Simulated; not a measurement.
# KNi3: one candidate structure

Where does KNi3 go from the start given, Cu3Au (L1_2) type (Pm-3m, No. 221)?

Method: DFT PBE, scalar-relativistic, plane waves, PAW.

### Step 1. The starting structure

It takes space group Pm-3m (No. 221, cubic). The conventional cell has a = 4.007 Å, b = 4.007 Å, c = 4.007 Å, α = 90.00°, β = 90.00°, γ = 90.00°. K (site symmetry m-3m) has 12 Ni at 2.83 Å as nearest neighbours. Ni (site symmetry 4/mmm) has 4 K at 2.83 Å and 8 Ni at 2.83 Å as nearest neighbours.

As a file:

```
CELL_PARAMETERS angstrom
4.00695 0.00000 0.00000
0.00000 4.00695 0.00000
0.00000 0.00000 4.00695
ATOMIC_POSITIONS crystal
K 0.00000 0.00000 0.00000
Ni 0.00000 0.50000 0.50000
Ni 0.50000 0.00000 0.50000
Ni 0.50000 0.50000 0.00000
```

### Step 2. A first look at the start

The input, input.yaml:

```yaml
crystal:
  lattice:
    - [4.0069477453, 0.0, 0.0]
    - [0.0, 4.0069477453, 0.0]
    - [0.0, 0.0, 4.0069477453]
  atoms:
    - { symbol: K, position: [0.0, 0.0, 0.0] }
    - { symbol: Ni, position: [0.0, 0.5, 0.5], spin: 2.0 }
    - { symbol: Ni, position: [0.5, 0.0, 0.5], spin: 2.0 }
    - { symbol: Ni, position: [0.5, 0.5, 0.0], spin: 2.0 }
basis:
  ecutwfc: 420
kpoints:
  mp_grid: { grid: [4, 4, 4] }
hamiltonian:
  xc: pbe
scf:
  occupations: { method: gaussian, width: 0.1 }
  lower_state_search: "off"
output:
  forces: true
  stress: true
  eigenvalues: true
  populations: true
magnetization:
  spin_polarized: true
```

On the command line:

```
> dft run input.yaml --threads 1 --pin off --max-ram 2560MiB --backend cpu --events-out ev --progress --plain --runs-dir out
```

Log, shortened:

```text
[...]
SCF converged after 11 iterations
Magnetization: 1.5716 μB (32.2858 up, 30.7142 down)
Absolute magnetization: 1.9836 μB (∫|ρ↑−ρ↓|, with the PAW one-centre terms)
Spin contamination: 0.0394 ħ² per cell (⟨S²⟩ above its minimum at these occupations)
Per-site moments (μB) at R_I (Å): [(-0.02822527078529165, 1.168752718056733), (0.5799219753067959, 1.168752718056733), (0.5799219753067975, 1.168752718056733), (0.5799219753067962, 1.168752718056733)]
Free energy (F): -19052.733993 eV
[...]
E sigma→0 (E₀):  -19052.721051 eV
Entropy (-TS):   -0.025884 eV (-6.471 meV/atom)
Fermi energy:    11.291136 eV
[...]
--- Forces (eV/Å), atoms counted from 1 ---
  atom   1  K     -0.00000000    -0.00000000     0.00000000
  atom   2  Ni     0.00000000    -0.00000000    -0.00000000
  atom   3  Ni     0.00000000    -0.00000000     0.00000000
  atom   4  Ni     0.00000000    -0.00000000    -0.00000000
[...]
--- Stress (GPa, compression-positive) ---
       -2.298384      -0.000000       0.000000
       -0.000000      -2.298384       0.000000
        0.000000       0.000000      -2.298384
  P = ⅓ Tr σ = -2.2984 GPa (-22.984 kbar)
--- Band table (eV; the first three rows and the last of 20) ---
[...]
--- Löwdin populations: 4 sites ---
  site symbol       q [e]    m [muB]
     0      K      8.5299     0.0084
     1     Ni     17.9110     0.5598
     2     Ni     17.9110     0.5598
     3     Ni     17.9110     0.5598
  spilling = 0.011702 (of n_electrons = 63.000000)
```

Wall time 4.5 s (1 thread of Arm Neoverse V2, shared host); peak memory 0.33 GiB.

By site:

```tsv
atom	moment in the atom's sphere (μB)	Löwdin electrons
K1	-0.03	8.53
Ni2	0.58	17.91
Ni3	0.58	17.91
Ni4	0.58	17.91
```

The Löwdin counts miss 0.74 of the 63 electrons, which the atomic orbitals do not span, so they are no charges.

Read-out: pressure -2.3 GPa, largest force 0.00 eV/Å, gap on this mesh none (metal). By this gap the next run takes a mesh of 12×12×12.

### Step 3. Full relaxation

The input, input.yaml:

```yaml
crystal:
  lattice:
    - [4.0069477453, 0.0, 0.0]
    - [0.0, 4.0069477453, 0.0]
    - [0.0, 0.0, 4.0069477453]
  atoms:
    - { symbol: K, position: [0.0, 0.0, 0.0] }
    - { symbol: Ni, position: [0.0, 0.5, 0.5], spin: 0.64 }
    - { symbol: Ni, position: [0.5, 0.0, 0.5], spin: 0.64 }
    - { symbol: Ni, position: [0.5, 0.5, 0.0], spin: 0.64 }
basis:
  ecutwfc: 420
kpoints:
  mp_grid: { grid: [12, 12, 12] }
hamiltonian:
  xc: pbe
scf:
  occupations: { method: gaussian, width: 0.1 }
output:
  forces: true
  stress: true
  eigenvalues: true
  populations: true
magnetization:
  spin_polarized: true
relax:
  adjacent_minimum: "off"
  f_tol: 0.01
  max_steps: 80
  cell: { stress_tol: 0.05 }
```

On the command line:

```
> dft run input.yaml --threads 1 --pin off --max-ram 2560MiB --backend cpu --events-out ev --progress --plain --runs-dir out
```

Log:

```text
Warning: RAYON_NUM_THREADS=1 ignored (pool sized by the plan → 1); use --threads N
Engine: dft, aarch64-unknown-linux-gnu
Pseudopotentials: kind: paw
Pseudopotential: K, paw, valence charge 9, recommended cutoff 420 eV (normal), K.paw
Pseudopotential: Ni, paw, valence charge 18, recommended cutoff 420 eV (normal), Ni.paw
Functional definition: PBE
  parameter kappa = 0.804
  parameter beta = 0.06672455060314922
  exchange = pbe_x(kappa = kappa, mu = beta*pi^2/3)
  correlation = pbe_c(beta = beta)
Crystal: 4 atoms, lattice volume = 64.334 Å³
Basis set: ecut = 420 eV, 1237 PW (Γ), exchange–correlation on 54×54×54 points (8 copies of the dense FFT grid, shifted against one another)
Bands: 39, of which v1, the nominal top of the filled ones, is band 32 counted from 1 (31 counted from 0)
Symmetry: 48 space group operations
Space group: Pm-3m (ITA 221), of the structure as read, at distance tolerance 4.0e-5 Å
Magnetic group: BNS 221.92 (UNI 1594), of the structure as read, at distance tolerance 4.0e-5 Å
k-points: 84 of 1728
Non-local potential: K, projectors of the file, l = 0: 3, l = 1: 2, l = 2: 2
Non-local potential: Ni, projectors of the file, l = 0: 3, l = 1: 2, l = 2: 3, l = 3: 1
PAW form: soft (Blöchl's): semilocal exchange-correlation on the pseudo side does not see the compensation charge
PAW one-centre angular grid: K, 110 points (default); XC on 64 Gauss nodes
PAW one-centre angular grid: Ni, 590 points (default); XC on 64 Gauss nodes
Initial density: superposition of atomic densities (chi_scale 0.1, normalization cell, long waves kept (reshape's long-wave potential 0.00 eV rms))
Starting moments: Σ|m| = 1.92 μB on 3 of 4 sites
Initial wavefunctions: pseudopotential atomic-orbital guess
Functional: x = pbe(κ = 0.804, μ = 0.2195149727645171), c = pbe(β = 0.06672455060314922)
SCF iter   1: F=—  HF=-19050.253899 eV  |F-HF|=—  |Δ(HF+E_count)|=         —  Δρ=5.62e-2 (↑1.97e-2 ↓5.62e-2)  dr2=2.34e0  dr2_m=2.23e-1  M=2.199 μB ∫|m|=2.313 μB  β_m=0.30  ethr=3.10e-3  ⟨swp⟩=5.9  Hψ=24646  notcnv=0
Mixer restart at iter 1: flushing history
preconditioner: auto → Kerker (q_TF=auto, 2.719 Å⁻¹)  [metal: Δε(μ)=0.006 eV  Ē_g=6.940 eV  σ=0.100 eV  W_gap=0.03  n_scr=26 (ndim 8)  ℏωp=28.2 eV  f_vac=0.000  D(μ)=8.41/eV (n_scr^D=122)]
spin=Collinear: Kerker preconditioning applied to the charge; magnetization (m = ρ↑ − ρ↓) channel mixes plain (no charge-response kernel on spin).
SCF iter   2: F=—  HF=-19049.688972 eV  |F-HF|=—  |Δ(HF+E_count)|=   5.65e-1  Δρ=2.56e-2 (↑2.56e-2 ↓1.85e-2)  dr2=3.38e-1  dr2_m=9.45e-2  M=2.050 μB ∫|m|=2.248 μB  β_m=0.29  ethr=3.10e-3  ⟨swp⟩=2.0  Hψ=11117  notcnv=0  defer=276
SCF iter   3: F=—  HF=-19050.625513 eV  |F-HF|=—  |Δ(HF+E_count)|=   9.37e-1  Δρ=1.95e-2 (↑1.95e-2 ↓1.52e-2)  dr2=2.55e-1  dr2_m=4.58e-2  M=1.986 μB ∫|m|=2.228 μB  β_m=0.38  ethr=5.36e-4  ⟨swp⟩=2.1  Hψ=9758  notcnv=0  defer=277
SCF iter   4: F=—  HF=-19051.921438 eV  |F-HF|=—  |Δ(HF+E_count)|=         —  Δρ=1.69e-2 (↑1.30e-2 ↓1.69e-2)  dr2=3.45e-1  dr2_m=7.57e-3  M=1.763 μB ∫|m|=2.091 μB  β_m=0.65  ethr=4.05e-4  ⟨swp⟩=2.0  Hψ=10244  notcnv=0  defer=282
Mixer restart at iter 4: flushing history
SCF iter   5: F=—  HF=-19052.589600 eV  |F-HF|=—  |Δ(HF+E_count)|=   6.68e-1  Δρ=6.05e-3 (↑5.41e-3 ↓6.05e-3)  dr2=2.51e-2  dr2_m=8.81e-3  M=1.664 μB ∫|m|=2.033 μB  β_m=0.70  ethr=4.05e-4  ⟨swp⟩=2.1  Hψ=12770  notcnv=0  defer=282
SCF iter   6: F=—  HF=-19052.686844 eV  |F-HF|=—  |Δ(HF+E_count)|=   9.72e-2  Δρ=1.82e-2 (↑7.65e-3 ↓1.82e-2)  dr2=3.23e-1  dr2_m=1.84e-2  M=1.527 μB ∫|m|=1.920 μB  β_m=0.42  ethr=3.99e-5  ⟨swp⟩=2.0  Hψ=13346  notcnv=0  defer=291
SCF iter   7: F=—  HF=-19052.713620 eV  |F-HF|=—  |Δ(HF+E_count)|=   2.68e-2  Δρ=5.79e-3 (↑5.79e-3 ↓3.47e-3)  dr2=1.92e-2  dr2_m=1.32e-3  M=1.495 μB ∫|m|=1.911 μB  β_m=0.64  ethr=3.99e-5  ⟨swp⟩=2.5  Hψ=13096  notcnv=0  defer=290
SCF iter   8: F=—  HF=-19052.713153 eV  |F-HF|=—  |Δ(HF+E_count)|=   4.67e-4  Δρ=1.39e-3 (↑1.13e-3 ↓1.39e-3)  dr2=3.94e-3  dr2_m=3.45e-4  M=1.516 μB ∫|m|=1.923 μB  β_m=0.82  ethr=3.06e-5  ⟨swp⟩=2.0  Hψ=13644  notcnv=0  defer=291
SCF iter   9: F=—  HF=-19052.713059 eV  |F-HF|=—  |Δ(HF+E_count)|=   9.42e-5  Δρ=2.51e-4 (↑2.00e-4 ↓2.51e-4)  dr2=2.34e-4  dr2_m=4.89e-6  M=1.514 μB ∫|m|=1.925 μB  β_m=0.83  ethr=6.25e-6  ⟨swp⟩=2.0  Hψ=8836  notcnv=0  defer=291
SCF iter  10: F=—  HF=-19052.713018 eV  |F-HF|=—  |Δ(HF+E_count)|=   4.12e-5  Δρ=1.60e-4 (↑1.60e-4 ↓1.57e-4)  dr2=7.05e-5  dr2_m=9.81e-7  M=1.512 μB ∫|m|=1.924 μB  β_m=0.92  ethr=3.71e-7  ⟨swp⟩=2.2  Hψ=8943  notcnv=0  defer=291
SCF iter  11: F=—  HF=-19052.713002 eV  |F-HF|=—  |Δ(HF+E_count)|=   1.60e-5  Δρ=5.28e-5 (↑3.08e-5 ↓5.28e-5)  dr2=3.20e-6  dr2_m=1.14e-7  M=1.513 μB ∫|m|=1.925 μB  β_m=0.96  ethr=1.12e-7  ⟨swp⟩=2.0  Hψ=8712  notcnv=0  defer=291
SCF iter  12: F=—  HF=-19052.713003 eV  |F-HF|=—  |Δ(HF+E_count)|=   5.72e-7  Δρ=6.28e-6 (↑4.46e-6 ↓6.28e-6)  dr2=6.87e-8  dr2_m=2.93e-9  M=1.513 μB ∫|m|=1.925 μB  β_m=0.98  ethr=5.08e-9  ⟨swp⟩=2.0  Hψ=9144  notcnv=0  defer=291
SCF iter  13: F=—  HF=-19052.713003 eV  |F-HF|=—  |Δ(HF+E_count)|=   1.50e-9  Δρ=8.86e-6 (↑3.96e-6 ↓8.86e-6)  dr2=7.06e-8  dr2_m=4.19e-9  M=1.513 μB ∫|m|=1.925 μB  β_m=0.98  ethr=1.09e-10  ⟨swp⟩=2.0  Hψ=9667  notcnv=0  defer=291
SCF iter  14: F=-19052.713003 eV  HF=-19052.713003 eV  |F-HF|=3.27e-11  |Δ(HF+E_count)|=  4.07e-10  Δρ=1.00e-6 (↑4.51e-7 ↓1.00e-6)  dr2=5.39e-10  dr2_m=1.48e-10  M=1.513 μB ∫|m|=1.925 μB  ethr=1.09e-10  ⟨swp⟩=6.9  Hψ=25731  notcnv=0
SCF 1 converged in 14 iterations: F = -19052.713003 eV  dr2 = 5.39e-10
relax step   1: F+E_penalty+E_count = -19052.71300266 eV  Δ(F+E_penalty+E_count) = +0.000e0 eV  max|allowed force component| = 2.185e-28 eV/Å  Δτ_max = 0.0000 Å  P = -2.362 GPa  Ω = 64.334 Å³  (14 SCF iters, dr2 threshold 1.00e-7 eV, accepted)
[... 17 lines left out ...]
relax step   2: F+E_penalty+E_count = -19052.73275977 eV  Δ(F+E_penalty+E_count) = -1.976e-2 eV  max|allowed force component| = 2.130e-29 eV/Å  Δτ_max = 0.0000 Å  P = -0.428 GPa  Ω = 62.166 Å³  energy of the carried Pulay correction = +4.357e-4 eV  (9 SCF iters, dr2 threshold 4.00e-7 eV, accepted)
[... 12 lines left out ...]
relax step   3: F+E_penalty+E_count = -19052.73341936 eV  Δ(F+E_penalty+E_count) = -6.596e-4 eV  max|allowed force component| = 6.968e-30 eV/Å  Δτ_max = 0.0000 Å  P = +0.036 GPa  Ω = 61.706 Å³  energy of the carried Pulay correction = +5.301e-4 eV  (8 SCF iters, dr2 threshold 4.00e-7 eV, accepted)
[... 14 lines left out ...]
relax step   4: F+E_penalty+E_count = -19052.73276716 eV  Δ(F+E_penalty+E_count) = +6.522e-4 eV  max|allowed force component| = 9.203e-30 eV/Å  Δτ_max = 0.0000 Å  P = +0.051 GPa  Ω = 61.706 Å³  stress off target by 5.09e-2 GPa  SCF on the basis re-selected at this cell (its energy is not comparable with the rows above)  (10 SCF iters)
[... 12 lines left out ...]
relax step   5: F+E_penalty+E_count = -19052.73276527 eV  Δ(F+E_penalty+E_count) = +1.894e-6 eV  max|allowed force component| = 1.078e-29 eV/Å  Δτ_max = 0.0000 Å  P = +0.001 GPa  Ω = 61.754 Å³  energy of the carried Pulay correction = -9.745e-6 eV  (7 SCF iters, dr2 threshold 6.47e-9 eV, accepted)
[... 10 lines left out ...]
relax step   6: F+E_penalty+E_count = -19052.73277787 eV  Δ(F+E_penalty+E_count) = -1.260e-5 eV  max|allowed force component| = 2.064e-29 eV/Å  Δτ_max = 0.0000 Å  P = +0.000 GPa  Ω = 61.754 Å³  stress off target by 4.83e-4 GPa  SCF on the basis re-selected at this cell (its energy is not comparable with the rows above)  (7 SCF iters)
basis re-selected at this cell: Δ(F+E_penalty+E_count) = -1.260e-5 eV, ΔP = -0.001 GPa vs the last step (what re-selecting the basis moved, of the pressure what is left beyond the Pulay correction that the steps carried, after the strain that the cell walked since its last selection, with what the two solves' SCF thresholds leave and, on support functions, any second-order correction that the steps lacked; it is no measure of the basis error at this ecutwfc). This SCF's stress stands 4.83e-4 GPa from its target on what of the cell is left free (relax.cell.stress_tol is 5.00e-2 GPa) and its largest allowed force component is 2.06e-29 eV/Å (relax.f_tol is 1.00e-2 eV/Å): within both
SCF converged after 7 iterations
Magnetization: 1.4798 μB (32.2399 up, 30.7601 down)
Absolute magnetization: 1.8825 μB (∫|ρ↑−ρ↓|, with the PAW one-centre terms)
Spin contamination: 0.0326 ħ² per cell (⟨S²⟩ above its minimum at these occupations)
Per-site moments (μB) at R_I (Å): [(-0.028705720440110574, 1.152916491329988), (0.5481484935780844, 1.152916491329988), (0.5481484935780846, 1.152916491329988), (0.5481484935780844, 1.152916491329988)]
Free energy (F): -19052.732778 eV
Harris-Foulkes:  -19052.732778 eV  (|F-HF|=7.28e-12)
Internal energy: -19052.715133 eV  (E = F + TS)
E sigma→0 (E₀):  -19052.723956 eV
Entropy (-TS):   -0.017645 eV (-4.411 meV/atom)
Fermi energy:    11.920705 eV
--- Per-component energies (eV) ---
  E_band       = -1170.462716
  E_kinetic    = 1106.909748
  E_local      = -12891.530952  (includes V_loc(G=0)·N_el)
  E_nonlocal   = 1945.985202
  E_hartree    = 5400.755753
  E_xc         = -384.356547
  E_vxc        = -485.874893  (∫ρ·V_xc dr)
  E_paw        = -5694.298266  (= ΣΔE_a)
  E_vpaw       = -1647.464748  (= ΣTr[D̂ρ^β])
  E_aug_tail   = 0.001544  (compensation charges beyond the density's cutoff)
  E_ewald      = -8536.181617
  E_smearing   = -0.017645  (= −TS)
  E_closure    = -0.000000  (closes the sum)
  Σ components = -19052.732778   (vs F -19052.732778, Δ=0.00e0)
--- Forces (eV/Å), atoms counted from 1 ---
  atom   1  K      0.00000000    -0.00000000    -0.00000000
  atom   2  Ni    -0.00000000    -0.00000000    -0.00000000
  atom   3  Ni     0.00000000    -0.00000000    -0.00000000
  atom   4  Ni     0.00000000     0.00000000    -0.00000000
  max |Σ_I F_I| component: 3.52e-29 eV/Å
--- Stress (GPa, compression-positive) ---
        0.000483      -0.000000      -0.000000
       -0.000000       0.000483       0.000000
       -0.000000       0.000000       0.000483
  P = ⅓ Tr σ = 0.0005 GPa (0.005 kbar)
--- Band table (eV; the first three rows and the last of 168) ---
  k-point 0 ↑: bands = ["-90.7830", "-90.7767", "-90.7767", "-51.2724", "-51.2724", "-51.2724", "-51.1489", "-51.1489", "-51.1489", "-51.1469", "-51.1469", "-51.1469", "-17.3415", "-0.9788", "-0.9788", "-0.9788", "6.1327", "9.2958", "9.2958", "9.5545", "9.5686", "9.5686", "9.5686", "10.9225", "10.9225", "10.9225", "11.4085", "11.4085", "11.5433", "11.5892", "11.5892", "11.5892", "15.6801", "15.6801", "15.6801", "16.1435", "16.1435", "21.0183", "21.0183"]
[... 3 lines left out ...]
--- Relaxed structure (4 steps of the walk, 4 accepted, 2 SCFs on fresh bases) ---
  F+E_penalty+E_count = -19052.73277787 eV   max|allowed force component| = 2.064e-29 eV/Å   (the final SCF, on the basis selected at the relaxed cell)
  cell:  # Å, volume = 61.7542 Å³
    - [3.9526548807817505, -1.223767985496056e-34, -8.385819966186088e-34]
    - [-8.927487763044998e-34, 3.9526548807817505, 0.0]
    - [-1.966053484895303e-34, 0.0, 3.9526548807817505]
  atoms:
    - { symbol: K, position: [-1.714309886630324e-33, 1.105489553061119e-33, 1.602158772557151e-35] }
    - { symbol: Ni, position: [3.364533422359081e-34, 0.5, 0.5] }
    - { symbol: Ni, position: [0.5, -3.6849651768713897e-34, 0.5] }
    - { symbol: Ni, position: [0.5, 0.5, -1.7623746498077664e-34] }
--- Löwdin populations: 4 sites ---
  site symbol       q [e]    m [muB]
     0      K      8.4991    -0.0043
     1     Ni     17.9144     0.5288
     2     Ni     17.9144     0.5288
     3     Ni     17.9144     0.5288
  spilling = 0.012029 (of n_electrons = 63.000000)
```

Run time: 2.9 min. Hardware: 1 thread of Arm Neoverse V2, shared host; peak memory 0.56 GiB.

Relaxation path:

| step | energy from step 1 (eV/cell) | largest force component (eV/Å) | pressure (GPa) | volume (Å³) |
| --- | --- | --- | --- | --- |
| 1 | 0.0000 | 0.0000 | -2.36 | 64.33 |
| 2 | -0.0198 | 0.0000 | -0.43 | 62.17 |
| 3 | -0.0204 | 0.0000 | 0.04 | 61.71 |
| 4 | -0.0198 | 0.0000 | 0.05 | 61.71 |
| 5 | -0.0198 | 0.0000 | 0.00 | 61.75 |
| 6 | -0.0198 | 0.0000 | 0.00 | 61.75 |

Step 1 is the start. Steps 4, 6 each repeat the geometry before them on a plane-wave basis chosen anew, so the energy can jump there without any move.

|  | before | after | change |
| --- | --- | --- | --- |
| a (Å) | 4.007 | 3.953 | -1.4 % |
| b (Å) | 4.007 | 3.953 | -1.4 % |
| c (Å) | 4.007 | 3.953 | -1.4 % |
| volume (Å³/atom) | 16.08 | 15.44 | -4.0 % |
| shortest distance (Å) | 2.833 | 2.795 | -1.4 % |
| space group (0.01 Å) | Pm-3m | Pm-3m | same |

The run keeps the 48 symmetry operations of the start, so it could not have lowered the symmetry.

Per atom:

```tsv
atom	moment in the atom's sphere (μB)	Löwdin electrons
K1	-0.03	8.50
Ni2	0.55	17.91
Ni3	0.55	17.91
Ni4	0.55	17.91
```

The Löwdin counts miss 0.76 of the 63 electrons, which the atomic orbitals do not span, so they are no charges.

(Continued in part 2 of 2.)
